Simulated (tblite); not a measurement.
**B2H2ClOF (SMILES FBOBCl): GFN2-xTB**

Aim: the vertical ionisation energy of B2H2ClOF at GFN2-xTB, from 2 runs. 

The results are computed with tblite 0.8.0.

30 further runs of the same task are left out: 30 set aside as unsound or not needed.

### 1 The structure to begin with

The species is B2H2ClOF (7 atoms), meant as a singlet with charge 0. As SMILES, `FBOBCl`. Geometry: relaxed at GFN2-xTB. This is one conformer, not always the lowest.

Bond lengths: F1–B2 1.329 Å, B2–O3 1.308 Å, O3–B4 1.308 Å, B4–Cl5 1.722 Å, B2–H6 1.173 Å, B4–H7 1.175 Å. Angles: F1–B2–O3 118.0°, B2–O3–B4 172.9°, O3–B4–Cl5 119.3°, F1–B2–H6 118.4°, O3–B2–H6 123.5°, O3–B4–H7 121.2°, Cl5–B4–H7 119.5°.

### 2 Energy and forces at GFN2-xTB

xtb_job.py

```python
import json
import numpy as np
from tblite.interface import Calculator

symbols = ["F", "B", "O", "B", "Cl", "H", "H"]
numbers = np.array([9, 5, 8, 5, 17, 1, 1])
positions = np.array([
    [-1.827140, -0.545230, 1.158580],
    [-0.503930, -0.424620, 1.157250],
    [0.085560, -0.131040, 0.027500],
    [0.554220, 0.267530, -1.127090],
    [0.731860, 1.954270, -1.426390],
    [0.075020, -0.616550, 2.159040],
    [0.884400, -0.504360, -1.948880],
]) / 0.5291772  # angstrom to bohr

xtb = Calculator("GFN2-xTB", numbers, positions, charge=0, uhf=0)
xtb.set("accuracy", 0.1)
xtb.add("spin-polarization", 1.0)
result = xtb.singlepoint()

print(f"Energy: {result.get('energy') * 2625.4996:.8f} kJ/mol")
eps = np.atleast_2d(result.get("orbital-energies")) * 27.211386
occ = np.atleast_2d(result.get("orbital-occupations"))
filled = occ.sum(axis=0) if eps.shape[0] == 1 else occ[0]
homo = np.nonzero(filled > 0.5)[0].max()
print("  MO   occupation   energy/eV")
for i in range(max(0, homo - 4), min(eps.shape[1], homo + 5)):
    print(f"{i + 1:4d} {filled[i]:10.4f} {eps[0, i]:12.4f}")
mu = result.get("dipole") * 2.541746
print(f"Dipole moment: {np.linalg.norm(mu):.4f} D, components " + " ".join(f"{c:.4f}" for c in mu))
q = result.get("charges")
g = result.get("gradient")
print("atom     charge      dE/dx        dE/dy        dE/dz   (Eh/bohr)")
for i, s in enumerate(symbols):
    print(f"{s:<2}{i + 1:<3} {q[i]:9.4f} {g[i, 0]:12.7f} {g[i, 1]:12.7f} {g[i, 2]:12.7f}")
print(f"gradient norm {np.linalg.norm(g):.6f} Eh/bohr")
out = {k: np.asarray(result.get(k)).tolist() for k in ("energy", "gradient", "charges", "dipole", "orbital-energies", "orbital-occupations")}
out.update(symbols=symbols, positions=(positions * 0.529177210903).tolist())
json.dump(out, open("results.json", "w"))
```

On the command line:

```sh
$ python xtb_job.py
```

Standard output:

```text
------------------------------------------------------------
  cycle        total energy    energy error   density error
------------------------------------------------------------
      1     -16.72581440313  -1.6810638E+01   2.7327394E-01
      2     -17.00120628082  -2.7539188E-01   1.6403883E-01
      3     -17.00791755584  -6.7112750E-03   7.1947848E-02
      4     -17.01147019501  -3.5526392E-03   2.0356383E-02
      5     -17.01606064301  -4.5904480E-03   1.0815562E-02
      6     -17.01637665766  -3.1601465E-04   4.6638426E-03
      7     -17.01651544886  -1.3879121E-04   2.9010791E-03
      8     -17.01655614643  -4.0697564E-05   2.0014577E-03
      9     -17.01657439639  -1.8249964E-05   1.4709661E-03
     10     -17.01659959560  -2.5199210E-05   1.6698336E-04
     11     -17.01659954428   5.1326122E-08   9.9577625E-05
     12     -17.01659958946  -4.5183565E-08   5.0576301E-05
     13     -17.01659962829  -3.8831292E-08   5.2119087E-06
     14     -17.01659962810   1.9242918E-10   5.4299645E-06
     15     -17.01659962845  -3.5357672E-10   1.4341381E-06
------------------------------------------------------------

 total:                                   0.016 sec
Energy: -44677.07551786 kJ/mol
  MO   occupation   energy/eV
  10     1.0000     -14.0372
  11     1.0000     -13.0006
  12     1.0000     -12.6271
  13     1.0000     -12.0970
  14     1.0000     -11.7182
  15     0.0000      -6.5236
  16     0.0000      -6.1120
  17     0.0000      -1.2334
  18     0.0000       0.3420
Dipole moment: 1.9872 D, components 0.9994 -1.6643 0.4244
atom     charge      dE/dx        dE/dy        dE/dz   (Eh/bohr)
F 1     -0.2708    0.0002410   -0.0001170   -0.0000802
B 2      0.4655   -0.0003346    0.0002422    0.0001293
O 3     -0.2712    0.0001338   -0.0002823   -0.0000134
B 4      0.4146    0.0000061    0.0004578   -0.0003366
Cl5     -0.2299    0.0000568   -0.0002038    0.0000039
H 6     -0.0554    0.0000199   -0.0000856    0.0000846
H 7     -0.0528   -0.0001231   -0.0000112    0.0002125
gradient norm 0.000898 Eh/bohr
```

It took 0.25 s on 1 thread of Intel Xeon at 2.70GHz, shared host.

### 3 The doublet cation

geom.xyz

```xyz
7

F     -1.827140    -0.545230     1.158580
B     -0.503930    -0.424620     1.157250
O      0.085560    -0.131040     0.027500
B      0.554220     0.267530    -1.127090
Cl     0.731860     1.954270    -1.426390
H      0.075020    -0.616550     2.159040
H      0.884400    -0.504360    -1.948880
```

job.py

```python
# GFN2-xTB energy and gradient
import json
import numpy as np
from tblite.interface import Calculator
from tblite.interface import symbols_to_numbers

symbols = list(map(str, np.loadtxt("geom.xyz", skiprows=2, usecols=0, dtype=str, ndmin=1)))
numbers = np.array(symbols_to_numbers(symbols))
positions = np.loadtxt("geom.xyz", skiprows=2, usecols=(1, 2, 3), ndmin=2) / 0.5291772

tb = Calculator("GFN2-xTB", numbers, positions, charge=1, uhf=1)
tb.set("verbosity", 0)
tb.set("accuracy", 0.1)
tb.add("spin-polarization", 1.0)
wfn = tb.singlepoint()

print(f"total energy: {wfn.get('energy') * 27.211386:.8f} eV")
eps = np.atleast_2d(wfn.get("orbital-energies")) * 27.211386
occ = np.atleast_2d(wfn.get("orbital-occupations"))
filled = occ.sum(axis=0) if eps.shape[0] == 1 else occ[0]
homo = np.nonzero(filled > 0.5)[0].max()
print("  MO   occupation   energy/eV")
for i in range(max(0, homo - 4), min(eps.shape[1], homo + 5)):
    print(f"{i + 1:4d} {filled[i]:10.4f} {eps[0, i]:12.4f}")
mu = wfn.get("dipole") * 2.541746
print(f"Dipole moment: {np.linalg.norm(mu):.4f} D, components " + " ".join(f"{c:.4f}" for c in mu))
q = wfn.get("charges")
g = wfn.get("gradient")
print("atom     charge      dE/dx        dE/dy        dE/dz   (Eh/bohr)")
for i, s in enumerate(symbols):
    print(f"{s:<2}{i + 1:<3} {q[i]:9.4f} {g[i, 0]:12.7f} {g[i, 1]:12.7f} {g[i, 2]:12.7f}")
print(f"gradient norm {np.linalg.norm(g):.6f} Eh/bohr")
out = {k: np.asarray(wfn.get(k)).tolist() for k in ("energy", "gradient", "charges", "dipole", "orbital-energies", "orbital-occupations")}
out.update(symbols=symbols, positions=(positions * 0.529177210903).tolist())
json.dump(out, open("results.json", "w"))
```

On the command line:

```sh
$ python job.py
```

Standard output:

```text
total energy: -448.17958063 eV
  MO   occupation   energy/eV
  10     1.0000     -19.6416
  11     1.0000     -18.8669
  12     1.0000     -18.8153
  13     1.0000     -18.4024
  14     1.0000     -18.1440
  15     0.0000     -12.7210
  16     0.0000     -11.8228
  17     0.0000      -7.6594
  18     0.0000      -6.4898
Dipole moment: 3.8102 D, components 2.5094 2.0473 -2.0072
atom     charge      dE/dx        dE/dy        dE/dz   (Eh/bohr)
F 1     -0.1431   -0.0164470   -0.0004133   -0.0029050
B 2      0.4539    0.0250380    0.0027048    0.0069147
O 3     -0.1565   -0.0105843    0.0034286    0.0103017
B 4      0.3673    0.0082303   -0.0069124   -0.0210813
Cl5      0.2220   -0.0031445    0.0001952    0.0063779
H 6      0.1151   -0.0026980   -0.0009423   -0.0046287
H 7      0.1415   -0.0003945    0.0019394    0.0050206
gradient norm 0.043131 Eh/bohr
```

It took 0.33 s on 1 thread of Intel Xeon at 2.70GHz, shared host.

### 4 Summary of results

Level: GFN2-xTB.

| quantity | value |
| --- | --- |
| singlet B2H2ClOF: total energy | -17.01660 Eh |
| singlet B2H2ClOF: dipole moment | 1.99 D |
| singlet B2H2ClOF: HOMO energy | -11.72 eV |
| singlet B2H2ClOF: LUMO energy | -6.52 eV |
| singlet B2H2ClOF: HOMO–LUMO gap | 5.19 eV |
| singlet B2H2ClOF: largest force on an atom | 0.029 eV/Å |
| doublet cation: total energy | -16.47030 Eh |
| doublet cation: HOMO energy (as the program lists it) | -18.14 eV |
| doublet cation: LUMO energy (as the program lists it) | -12.72 eV |
| doublet cation: largest force on an atom | 1.343 eV/Å |
| vertical ionisation energy (to the doublet cation) | 14.866 eV |

**Reading.** The vertical ionisation energy comes to 14.87 eV (1434 kJ/mol). xTB total energies overstate such differences by several eV unless an empirical shift is taken off; none is applied here. Mulliken charges (doublet cation) run from -0.16 on O3 to +0.45 on B2.
